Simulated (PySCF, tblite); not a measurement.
# C₅H₈Se: geometry, infrared bands and NMR shifts

Aim: predict the infrared bands and NMR shifts of C₅H₈Se (`C=C1CCC[Se]1`).

Programs: tblite 0.8.0 and PySCF 2.14.0, with density-fitted response routines of our own. Each step states its level of theory. These are calculated values for one molecule in the gas phase, unless marked as measured. Atoms count from 0, in the outputs and in this text.

### 1 Starting geometry

14 atoms, charge 0, multiplicity 1; geometry from: force field or distance geometry start.

Bonds of the start (Å): C0–C1 1.34, C1–C2 1.49, C2–C3 1.48, C3–C4 1.48, C4–Se5 1.96, Se5–C1 1.95, C0–H6 1.08, C0–H7 1.10, C2–H8 1.10, C2–H9 1.11, C3–H10 1.14, C3–H11 1.10, C4–H12 1.12, C4–H13 1.09.

### 2 Relaxing the molecule with GFN2-xTB

The job: settings as JSON, then the geometry in Å.

```
{"job": {"kind": "relax", "xc": "GFN2-xTB", "basis": "xTB"}, "charge": 0, "multiplicity": 1}
C      2.316700     0.736800     0.084400
C      1.028400     0.518900     0.397700
C      0.344400    -0.768800     0.680700
C     -1.021000    -0.753400     0.100000
C     -1.751600     0.513600     0.316300
Se    -0.366700     1.860200     0.628400
H      3.025500    -0.071700    -0.023400
H      2.617500     1.784400    -0.066800
H      0.919300    -1.566800     0.183800
H      0.361400    -0.906700     1.781100
H     -1.618700    -1.537100     0.680200
H     -1.095200    -1.117400    -0.938100
H     -2.236700     0.802600    -0.652500
H     -2.524100     0.504900     1.086300
```

Started as:

```console
$ OMP_NUM_THREADS=1 python probes_run.py task.json out
```

The driver reads the jobs from task.json and runs them one after another.

Log:

```text
step      E/eV     max force
  0    -487.41602    3.760
  1    -487.64883    1.034
  2    -487.69277    0.832
  3    -487.74707    0.579
  4    -487.77494    0.297
  5    -487.78088    0.264
  6    -487.79081    0.213
  7    -487.79536    0.180
  8    -487.79919    0.158
  9    -487.80169    0.168
 10    -487.80392    0.140
 11    -487.80588    0.114
 12    -487.80839    0.118
 13    -487.81142    0.157
 14    -487.81478    0.194
 15    -487.81833    0.190
 16    -487.82251    0.184
 17    -487.82802    0.231
 18    -487.83588    0.326
 19    -487.84456    0.334
 20    -487.85204    0.243
 21    -487.86081    0.273
 22    -487.87037    0.291
 23    -487.87799    0.324
 24    -487.88330    0.260
 25    -487.88810    0.228
 26    -487.89185    0.186
 27    -487.89721    0.254
 28    -487.90057    0.248
 29    -487.90361    0.126
 30    -487.90480    0.089
 31    -487.90557    0.074
 32    -487.90623    0.078
 33    -487.90680    0.060
 34    -487.90717    0.049
 35    -487.90748    0.058
 36    -487.90788    0.069
 37    -487.90837    0.060
 38    -487.90880    0.051
 39    -487.90905    0.038
 40    -487.90920    0.033
 41    -487.90936    0.037
 42    -487.90954    0.042
 43    -487.90970    0.040
 44    -487.90982    0.029
 45    -487.90993    0.028
 46    -487.91009    0.045
 47    -487.91028    0.050
 48    -487.91046    0.041
 49    -487.91066    0.045
 50    -487.91090    0.049
 51    -487.91120    0.047
 52    -487.91147    0.043
 53    -487.91165    0.029
 54    -487.91180    0.032
 55    -487.91198    0.047
 56    -487.91220    0.054
 57    -487.91239    0.039
 58    -487.91252    0.026
 59    -487.91262    0.028
 60    -487.91276    0.037
 61    -487.91290    0.041
 62    -487.91300    0.023
 63    -487.91304    0.011
 64    -487.91306    0.011
 65    -487.91308    0.010
 66    -487.91308    0.007
```

The steps of the relaxation: (not every step is listed)

```
step  energy from step 0 (eV)  largest force (eV/Å)
   0                   0.0000                3.7603
   1                  -0.2328                1.0340
   2                  -0.2767                0.8321
   3                  -0.3311                0.5785
   4                  -0.3589                0.2970
   5                  -0.3649                0.2638
   6                  -0.3748                0.2128
   7                  -0.3793                0.1805
   8                  -0.3832                0.1584
  13                  -0.3954                0.1565
  18                  -0.4199                0.3264
  23                  -0.4620                0.3236
  28                  -0.4846                0.2481
  33                  -0.4908                0.0602
  38                  -0.4928                0.0506
  43                  -0.4937                0.0402
  48                  -0.4944                0.0405
  53                  -0.4956                0.0292
  58                  -0.4965                0.0263
  61                  -0.4969                0.0406
  62                  -0.4970                0.0235
  63                  -0.4970                0.0112
  64                  -0.4970                0.0108
  65                  -0.4971                0.0103
  66                  -0.4971                0.0072
```

Distances of close pairs at the start and the end, largest changes first:

```
  bond  before (Å)  after (Å)  change (Å)
C3–H10       1.144      1.091      -0.052
 C2–C3       1.484      1.525      +0.041
 C3–C4       1.478      1.519      +0.041
C4–H12       1.121      1.089      -0.032
C1–Se5       1.949      1.918      -0.031
 C0–H7       1.100      1.077      -0.024
 C0–C1       1.344      1.323      -0.020
C4–Se5       1.957      1.976      +0.019
```

The next job starts from the end point, and lists it.

### 3 Vibrational analysis with GFN2-xTB

The job: settings as JSON, then the geometry in Å.

```
{"job": {"kind": "ir", "xc": "GFN2-xTB", "basis": "xTB"}, "charge": 0, "multiplicity": 1}
C      2.269981     0.744348     0.157437
C      0.972881     0.527282     0.305354
C      0.326083    -0.781799     0.658124
C     -1.055312    -0.809261     0.013102
C     -1.737949     0.504357     0.353400
Se    -0.356964     1.892189     0.085187
H      2.987412    -0.049958     0.283021
H      2.659632     1.718356    -0.085174
H      0.946111    -1.615108     0.326113
H      0.223812    -0.842997     1.746603
H     -1.648598    -1.652807     0.370586
H     -0.945283    -0.897871    -1.070143
H     -2.592537     0.723827    -0.285158
H     -2.049948     0.538971     1.399406
```

Log:

```text
mode    cm-1     km/mol
  1      83.7      0.51
  2     232.3      0.19
  3     291.7      0.46
  4     344.2      1.82
  5     398.6      2.16
  6     496.7      0.92
  7     550.2      4.10
  8     576.1      8.97
  9     669.5      0.05
 10     824.1      6.04
 11     853.7     13.74
 12     862.2     21.77
 13     912.9      1.24
 14     970.1      2.28
 15     989.8      0.60
 16    1067.3     10.24
 17    1077.6      0.40
 18    1124.6     18.85
 19    1148.5     19.79
 20    1205.0      3.57
 21    1224.8     28.83
 22    1290.3      0.24
 23    1320.5      0.89
 24    1395.0      0.97
 25    1441.6      2.47
 26    1461.8      2.27
 27    1480.4      1.19
 28    1676.6     72.74
 29    2937.3     17.03
 30    2952.3     12.34
 31    2976.4     58.42
 32    2982.6     16.15
 33    2994.0     40.34
 34    2994.5     26.14
 35    3090.5     12.62
 36    3121.2     26.61
```

The strongest bands and the atoms that carry them (share of the mass-weighted mode):

```
cm⁻¹  km/mol                                  atoms
 862    21.8              H7 37 %, H6 24 %, C0 18 %
1148    19.8             H12 18 %, C1 16 %, C4 12 %
1225    28.8  H13 35 %, H10 22 %, C4 13 %, H12 10 %
1677    72.7                       C1 53 %, C0 41 %
2976    58.4                     H11 46 %, H10 37 %
2994    40.3                      H12 47 %, H8 45 %
2994    26.1                      H8 40 %, H12 38 %
3121    26.6                       H7 68 %, H6 22 %
```

### 4 NMR shieldings: PBE0/pcSseg-1

Settings changed since step 3:

```diff
@@ -1,2 +1,2 @@
-{"job": {"kind": "ir", "xc": "GFN2-xTB", "basis": "xTB"}, "charge": 0, "multiplicity": 1}
+{"job": {"kind": "nmr", "xc": "PBE0", "basis": "pcSseg-1"}, "charge": 0, "multiplicity": 1}
 C      2.269981     0.744348     0.157437
```

Method: GIAO PBE0/pcSseg-1 NMR shielding, non-relativistic, gas phase.

Log:

```text
coarse grid: 53008 points
cycle   1  E = -2596.0367705564  dE = -2.956e-01  |g| = 7.329e-01  |ddm| = 3.598e+00
cycle   2  E = -2596.0306208744  dE =  6.150e-03  |g| = 5.492e-01  |ddm| = 6.752e-01
cycle   3  E = -2596.0713416588  dE = -4.072e-02  |g| = 1.607e-01  |ddm| = 5.446e-01
cycle   4  E = -2596.0777320961  dE = -6.390e-03  |g| = 3.753e-02  |ddm| = 2.193e-01
cycle   5  E = -2596.0780921909  dE = -3.601e-04  |g| = 1.382e-02  |ddm| = 4.741e-02
cycle   6  E = -2596.0781413460  dE = -4.916e-05  |g| = 2.473e-03  |ddm| = 1.607e-02
cycle   7  E = -2596.0781428354  dE = -1.489e-06  |g| = 1.036e-03  |ddm| = 3.124e-03
final grid: 112096 points
cycle   8  E = -2596.0781544399  dE =  8.990e-08  |g| = 1.306e-03  |ddm| = 2.571e-03
cycle   9  E = -2596.0781541351  dE =  3.048e-07  |g| = 1.736e-03  |ddm| = 2.162e-03
cycle  10  E = -2596.0781547956  dE = -6.605e-07  |g| = 2.408e-04  |ddm| = 1.325e-03
cycle  11  E = -2596.0781548103  dE = -1.469e-08  |g| = 1.155e-05  |ddm| = 2.196e-04
cycle  12  E = -2596.0781548103  dE = -3.365e-11  |g| = 4.502e-06  |ddm| = 1.545e-05
converged SCF energy = -2596.0781548103

GIAO shielding tensors (ppm)
atom      isotropic    diamagn.    paramagn.     s11        s22        s33       span
  0 C       74.777     249.970    -175.194    -35.536    100.687    159.180    194.716
  1 C       20.536     259.823    -239.288    -76.069     33.813    103.863    179.932
  2 C      143.246     245.803    -102.557    115.519    151.132    163.087     47.569
  3 C      151.430     246.537     -95.108    126.718    156.855    170.716     43.998
  4 C      147.180     247.696    -100.516    106.389    161.224    173.927     67.538
  5 Se    1415.984    2996.605   -1580.621    994.096   1275.022   1978.834    984.738
  6 H       25.927      30.024      -4.097     21.824     24.396     31.559      9.735
  7 H       26.423      29.888      -3.465     23.127     23.421     32.720      9.593
  8 H       29.098      30.660      -1.562     24.610     27.447     35.236     10.626
  9 H       29.230      29.600      -0.370     25.123     27.087     35.480     10.357
 10 H       29.667      29.050       0.617     24.304     26.866     37.830     13.526
 11 H       29.885      30.062      -0.177     25.605     27.573     36.477     10.872
 12 H       28.707      28.917      -0.210     22.998     26.351     36.771     13.773
 13 H       28.401      29.238      -0.837     22.326     26.551     36.327     14.001
```

It took 32 s on 1 thread of Arm Neoverse N1, shared host; peak memory 0.82 GiB.

The references, computed at this level on geometries of the same kind, shield at (ppm): 1H TMS 31.72, 13C TMS 186.9, 77Se Me2Se 1758. Their shielding less the atom's gives the shift. The references are single molecules in the gas phase. Atoms listed in one row are averaged.

```
   atoms                                   environment  σ (ppm)  δ (ppm)
      C1               fully substituted alkene carbon     20.5    166.4
      C0                          terminal =CH2 carbon     74.8    112.1
      C2                               allylic sp3 CH2    143.2     43.7
      C4                          sp3 CH2 bonded to Se    147.2     39.7
      C3                             sp3 CH2 in a ring    151.4     35.5
      H6            hydrogen on a terminal =CH2 carbon    25.93     5.79
      H7            hydrogen on a terminal =CH2 carbon    26.42     5.29
H12, H13           hydrogen on an sp3 CH2 bonded to Se    28.55     3.16
  H8, H9                hydrogen on an allylic sp3 CH2    29.16     2.55
H10, H11              hydrogen on an sp3 CH2 in a ring    29.78     1.94
     Se5  selenium bonded to 2 C, in a 5-membered ring     1416      342
```

The run also stored atomic charges by several schemes (e):

```
atoms  Mulliken    IAO  Hirshfeld  ESP fit
   C0     -0.06  -0.36      -0.14    -0.63
   C1     -0.43  -0.10      -0.02     0.12
   C2     -0.10  -0.26      -0.07    -0.15
   C3     -0.21  -0.25      -0.07    -0.27
   C4     -0.28  -0.36      -0.08    -0.18
  Se5      0.02   0.15       0.04    -0.12
```

Mayer bond orders: C0–C1 1.95, C1–C2 0.98, C2–C3 1.03, C3–C4 1.01, C4–Se5 1.00, Se5–C1 1.03.

Ring of atoms C1, C2, C3, C4, Se5: NICS(0) -7.3, NICS(1) -4.4, NICS(1)zz -2.8 ppm (means of both faces).

### 5 What came out

| quantity | value |
| --- | --- |
| strongest single infrared mode (GFN2-xTB) | 1677 cm⁻¹, 73 km/mol |
| zero-point energy (GFN2-xTB) | 71.5 kcal/mol |
| 13C shifts against TMS (PBE0/pcSseg-1) | 166.4, 112.1, 43.7, 39.7, 35.5 ppm |
| 1H shifts against TMS (PBE0/pcSseg-1, means over atoms taken as alike) | 5.79, 5.29, 3.16, 2.55, 1.94 ppm |
| 77Se shifts against Me2Se (PBE0/pcSseg-1) | 342 ppm |

**Reading.** The optimisation took 66 steps and gained 0.497 eV; among the close pairs (by a distance rule), C3–H10 changed most, from 1.144 to 1.091 Å. No mode is imaginary among the 36: a minimum at this level. The strongest single mode, at 1677 cm⁻¹, moves mainly C1 and C0. Unscaled tight-binding wavenumbers are off by several per cent, some by more. Its intensities can rank the bands wrongly. At PBE0/pcSseg-1: Shielding is most anisotropic at Se5 (span 985 ppm, paramagnetic term -1581 ppm). Spin-orbit coupling is left out, which matters for shieldings and couplings at and beside the heavy atoms.
